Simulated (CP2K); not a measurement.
# C3H6ClSi+ (SMILES C[SiH+]/C=C/Cl): GFN2-xTB

What is the energy difference between two shapes of C3H6ClSi+ at GFN2-xTB? 

Program for the calculation: CP2K 2026.2.

6 further runs of the same task are left out: 3 that didn't finish, 3 set aside as unsound or not needed.

### 1 The molecule

The species is C3H6ClSi+ (11 atoms), meant as a singlet with charge +1. As SMILES, `C[SiH+]/C=C/Cl`. The shape is that of a GFN2-xTB optimisation. This is one conformer, not always the lowest.

Bond lengths: C1–Si2 1.875 Å, Si2–C3 1.846 Å, C3–C4 1.349 Å, C4–Cl5 1.685 Å, C1–H6 1.091 Å, C1–H7 1.091 Å, C1–H8 1.093 Å, Si2–H9 1.454 Å, C3–H10 1.087 Å, C4–H11 1.083 Å. Some angles: C1–Si2–C3 123.7°, Si2–C3–C4 124.7°, C3–C4–Cl5 123.2°, C1–Si2–H9 121.1°, C3–Si2–H9 115.2°, Si2–C1–H6 111.5°, Si2–C1–H7 111.5°, Si2–C1–H8 111.8°, Si2–C3–H10 117.9°, C4–C3–H10 117.4°.

### 2 Energy and forces at GFN2-xTB

File molecule.inp:

```
&FORCE_EVAL
  METHOD QUICKSTEP
  &DFT
    CHARGE 1
    ! Quickstep
    &QS
      METHOD XTB
      EPS_DEFAULT 1.0E-10
      &XTB
        GFN_TYPE TBLITE
        &TBLITE
          METHOD GFN2
        &END TBLITE
        CHECK_ATOMIC_CHARGES F
      &END XTB
    &END QS
    &POISSON
      PERIODIC NONE
      POISSON_SOLVER ANALYTIC
    &END POISSON
    &SCF
      SCF_GUESS ATOMIC
      EPS_SCF 1.0E-07
      MAX_SCF 150
      ADDED_MOS 8
      &DIAGONALIZATION
        ALGORITHM STANDARD
      &END DIAGONALIZATION
      &MIXING
        METHOD DIRECT_P_MIXING
        ALPHA 0.4
      &END MIXING
      &SMEAR ON
        METHOD FERMI_DIRAC
        ELECTRONIC_TEMPERATURE [K] 300
      &END SMEAR
    &END SCF
    &PRINT
      &MOMENTS
        PERIODIC F
        REFERENCE COM
        MAX_MOMENT 1
      &END MOMENTS
      &MO ON
        ENERGIES T
        OCCUPATION_NUMBERS T
        NDIGITS 6
        &EACH
          QS_SCF 0
        &END EACH
        ADD_LAST NUMERIC
      &END MO
      &HIRSHFELD OFF
      &END HIRSHFELD
    &END PRINT
  &END DFT
  &SUBSYS
    ! vacuum box
    &CELL
      ABC 14.5 12.1 15.2
      PERIODIC NONE
    &END CELL
    &COORD
      C     -1.654450    -0.389950     0.839610
      Si     0.108230     0.201830     1.079810
      C      1.326770     0.371650    -0.296040
      C      1.069500     0.088340    -1.589830
      Cl     2.212150     0.258060    -2.816810
      H     -2.207480     0.263150     0.162290
      H     -1.685070    -1.395440     0.416250
      H     -2.204340    -0.418350     1.783500
      H      0.605900     0.564400     2.397010
      H      2.324690     0.725460    -0.050040
      H      0.104110    -0.269150    -1.925760
    &END COORD
    &TOPOLOGY
      &CENTER_COORDINATES
      &END CENTER_COORDINATES
    &END TOPOLOGY
  &END SUBSYS
  ! extra output
  &PRINT
    &FORCES ON
    &END FORCES
  &END PRINT
&END FORCE_EVAL
&GLOBAL
  PROJECT_NAME molecule
  RUN_TYPE ENERGY_FORCE
  PRINT_LEVEL MEDIUM
&END GLOBAL
```

Started as:

```
OMP_NUM_THREADS=1 cp2k.psmp molecule.inp > molecule.out
```

The log of the run:

```text
CP2K| version string:                                       CP2K version 2026.2
[...]
 GLOBAL| Method name                                                        CP2K
[...]
 GLOBAL| Run type                                                   ENERGY_FORCE
[...]
                             - Atoms:                                         11
[...]
                             - Spherical basis functions:                     36
[...]
 Number of electrons:                                                         28
[...]
  *** SCF run converged in    30 steps ***
[...]
  Fermi energy:                                                -0.50941050068755
[...]
 TB_DIPOLE| Moment [Debye]         -4.52906327      -0.43689472       6.35559749
 TB_DIPOLE| Derivative [a.u.]       0.00000000       0.00000000       0.00000000
[...]
 ENERGY| Total FORCE_EVAL ( QS ) energy [hartree]            -15.288823593443883
 FORCES| Atomic forces [hartree/bohr]
 FORCES|   Atom     x               y               z               |f|
 FORCES|      1 -2.83402817E-05 -1.26196325E-05  6.46427465E-05   7.17015437E-05
 FORCES|      2 -1.68103295E-05  4.09807580E-05 -3.93568088E-05   5.92534227E-05
 FORCES|      3 -8.40952858E-05 -5.79460667E-06  1.72424193E-04   1.91926280E-04
 FORCES|      4  1.70782393E-04  2.77173401E-05 -2.39881015E-04   2.95766425E-04
 FORCES|      5  1.16253163E-06  1.37915305E-05  1.14452330E-04   1.15286138E-04
 FORCES|      6 -1.55923711E-05 -8.08983803E-06  2.41405431E-05   2.98552062E-05
 FORCES|      7 -4.81063506E-05  5.18493947E-06  4.20744356E-05   6.41199088E-05
 FORCES|      8  4.65181862E-05 -7.79979505E-06 -2.12983273E-05   5.17532337E-05
 FORCES|      9  3.13611348E-06 -2.12243253E-05 -4.37687499E-05   4.87443398E-05
 FORCES|     10 -3.01431882E-05 -3.28868046E-05 -1.02702825E-04   1.11973318E-04
 FORCES|     11  1.48858221E-06  7.40433997E-07  2.92734778E-05   2.93206518E-05
 FORCES| Sum    -1.09960123E-16 -6.12879159E-17 -2.78030095E-16
 FORCES| Total atomic force                                       3.05201853E-16
[...]
```

It took 0.33 s on 1 thread of Arm Neoverse V1, shared host.

### 3 The distorted shape at the same level

File calc.inp:

```
&GLOBAL
    PROJECT calc
    RUN_TYPE ENERGY_FORCE
    PRINT_LEVEL MEDIUM
&END GLOBAL
&FORCE_EVAL
    METHOD Quickstep
    &DFT
        CHARGE 1
        # Quickstep
        &QS
            METHOD XTB
            EPS_DEFAULT 1.0E-10
            &XTB
                GFN_TYPE TBLITE
                &TBLITE
                    METHOD GFN2
                &END TBLITE
                CHECK_ATOMIC_CHARGES F
            &END XTB
        &END QS
        # cluster boundary conditions
        &POISSON
            PERIODIC NONE
            POISSON_SOLVER ANALYTIC
        &END POISSON
        &SCF
            SCF_GUESS ATOMIC
            EPS_SCF 1.0E-07
            MAX_SCF 150
            ADDED_MOS 8
            &DIAGONALIZATION
                ALGORITHM STANDARD
            &END DIAGONALIZATION
            &MIXING
                METHOD DIRECT_P_MIXING
                ALPHA 0.4
            &END MIXING
            &SMEAR ON
                METHOD FERMI_DIRAC
                ELECTRONIC_TEMPERATURE [K] 300
            &END SMEAR
        &END SCF
        &PRINT
            &MOMENTS
                PERIODIC F
                REFERENCE COM
                MAX_MOMENT 1
            &END MOMENTS
            &MO ON
                ENERGIES T
                OCCUPATION_NUMBERS T
                NDIGITS 6
                &EACH
                    QS_SCF 0
                &END EACH
                ADD_LAST NUMERIC
            &END MO
            &HIRSHFELD OFF
            &END HIRSHFELD
        &END PRINT
    &END DFT
    # atoms, cell and kinds
    &SUBSYS
        &CELL
            ABC 14.6 12.1 15.3
            PERIODIC NONE
        &END CELL
        &COORD
            C     -1.700900    -0.466683     0.789852
            Si     0.055116     0.150022     1.060740
            C      1.343295     0.371933    -0.246819
            C      1.043805     0.063888    -1.607809
            Cl     2.257889     0.136641    -2.940497
            H     -2.216268     0.110797     0.174693
            H     -1.719236    -1.392902     0.487340
            H     -2.252996    -0.385800     1.712026
            H      0.567631     0.682483     2.356885
            H      2.335767     0.748222    -0.060655
            H      0.130169    -0.215325    -1.940078
        &END COORD
        &TOPOLOGY
            &CENTER_COORDINATES
            &END CENTER_COORDINATES
        &END TOPOLOGY
    &END SUBSYS
    &PRINT
        &FORCES ON
        &END FORCES
    &END PRINT
&END FORCE_EVAL
```

Started as:

```
OMP_NUM_THREADS=1 cp2k.psmp calc.inp > calc.out
```

The log of the run:

```text
CP2K| version string:                                       CP2K version 2026.2
[...]
 GLOBAL| Method name                                                        CP2K
[...]
 GLOBAL| Run type                                                   ENERGY_FORCE
[...]
                             - Atoms:                                         11
[...]
                             - Spherical basis functions:                     36
[...]
 Number of electrons:                                                         28
[...]
  *** SCF run converged in    31 steps ***
[...]
  Fermi energy:                                                -0.51495130114485
[...]
 TB_DIPOLE| Moment [Debye]         -4.77610849      -0.19547716       6.76906709
 TB_DIPOLE| Derivative [a.u.]       0.00000000       0.00000000       0.00000000
[...]
 ENERGY| Total FORCE_EVAL ( QS ) energy [hartree]            -15.253682987357928
 FORCES| Atomic forces [hartree/bohr]
 FORCES|   Atom     x               y               z               |f|
 FORCES|      1  4.89247873E-02  4.90021275E-02  7.82190193E-02   1.04465584E-01
 FORCES|      2  1.13106412E-02  1.35887937E-02  8.40866623E-03   1.95778341E-02
 FORCES|      3 -1.98569974E-02 -1.65844319E-02 -7.17173094E-02   7.62411712E-02
 FORCES|      4  8.63627928E-02  2.90729586E-02  4.72465575E-02   1.02645049E-01
 FORCES|      5 -2.84669542E-02  5.71443872E-04  3.56889631E-02   4.56551872E-02
 FORCES|      6 -4.14368325E-02  5.21366649E-02 -6.07072290E-02   9.01144304E-02
 FORCES|      7 -2.25581371E-03 -9.97645229E-02 -3.19147876E-02   1.04769282E-01
 FORCES|      8 -4.49643099E-03 -3.36815166E-03  1.56347480E-02   1.66134789E-02
 FORCES|      9 -6.66293342E-03 -7.04665907E-03 -8.86662528E-03   1.31402865E-02
 FORCES|     10  2.36999103E-03 -1.60859140E-03  3.97916775E-03   4.90287668E-03
 FORCES|     11 -4.57922501E-02 -1.59996316E-02 -1.59711706E-02   5.10685488E-02
 FORCES| Sum     2.63677968E-16  6.93889390E-17 -3.12250226E-17
 FORCES| Total atomic force                                       2.74437421E-16
[...]
```

It took 0.34 s on 1 thread of Arm Neoverse V1, shared host.

### 4 Summary of results

At GFN2-xTB:

| quantity | value |
| --- | --- |
| first shape: total energy | -15.28882 Eh |
| first shape: HOMO energy | -15.50 eV |
| first shape: LUMO energy | -12.97 eV |
| first shape: HOMO–LUMO gap | 2.53 eV |
| first shape: largest force on an atom | 0.015 eV/Å |
| distorted shape: total energy | -15.25368 Eh |
| distorted shape: HOMO energy | -15.44 eV |
| distorted shape: LUMO energy | -13.12 eV |
| distorted shape: HOMO–LUMO gap | 2.32 eV |
| distorted shape: largest force on an atom | 5.387 eV/Å |
| energy change with the atoms displaced | 0.956 eV |

What this shows: With the atoms displaced the energy rises by 0.96 eV (22.1 kcal/mol).
